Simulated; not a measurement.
# Cu3Sb: a listed cell, distorted in several ways

Program: an electronic-structure code. Level of theory: DFT PBEsol, scalar-relativistic, plane waves, PAW. These are calculated values, not measurements.

### Step 1. The system as given

The structure is cubic, space group Pm-3m (No. 221). Conventional cell: a = 3.897 Å, b = 3.897 Å, c = 3.897 Å, α = 90.00°, β = 90.00°, γ = 90.00°. Cu (site symmetry 4/mmm) is surrounded by 8 Cu at 2.76 Å and 4 Sb at 2.76 Å. Sb (site symmetry m-3m) is surrounded by 12 Cu at 2.76 Å.

Coordinates:

```cif
data_structure
_symmetry_space_group_name_H-M 'Pm-3m'
_symmetry_Int_Tables_number 221
_cell_length_a 3.8973
_cell_length_b 3.8973
_cell_length_c 3.8973
_cell_angle_alpha 90.000
_cell_angle_beta 90.000
_cell_angle_gamma 90.000
_cell_volume 59.20
loop_
_atom_site_label
_atom_site_type_symbol
_atom_site_symmetry_multiplicity
_atom_site_Wyckoff_symbol
_atom_site_fract_x
_atom_site_fract_y
_atom_site_fract_z
_atom_site_occupancy
Cu1 Cu 3 c 0.50000 0.50000 0.00000 1
Sb1 Sb 1 a 0.00000 0.00000 0.00000 1
```

The structure comes from the Materials Project (structure only).

### Step 2. Strain and moves within the space group

What differs from the listed cell: strain xx, yy, zz, yz, xz, xy = -0.6, -0.6, -0.6, +0.0, +0.0, +0.0 %.

The input, input.yaml:

```yaml
crystal:
  lattice:
    - [3.8720822562, 0.0, 0.0]
    - [0.0, 3.8720822562, 0.0]
    - [0.0, 0.0, 3.8720822562]
  atoms:
    - { symbol: Cu, position: [0.5, 0.5, 0.0] }
    - { symbol: Cu, position: [0.5, 0.0, 0.5] }
    - { symbol: Cu, position: [0.0, 0.5, 0.5] }
    - { symbol: Sb, position: [0.0, 0.0, 0.0] }
basis:
  ecutwfc: 420
kpoints:
  mp_grid: { grid: [12, 12, 12] }
hamiltonian:
  xc: pbesol
scf:
  occupations: { method: gaussian, width: 0.1 }
output:
  forces: true
  stress: true
  eigenvalues: true
```

On the command line:

```
$ dft run input.yaml --threads 1 --pin off --max-ram 1331MiB --backend cpu --events-out ev --progress --plain --runs-dir out
```

Q: Estimate wall time and peak memory on 1 thread of an Arm CPU, shared host.

About 15 s, with a peak of 0.43 GiB.
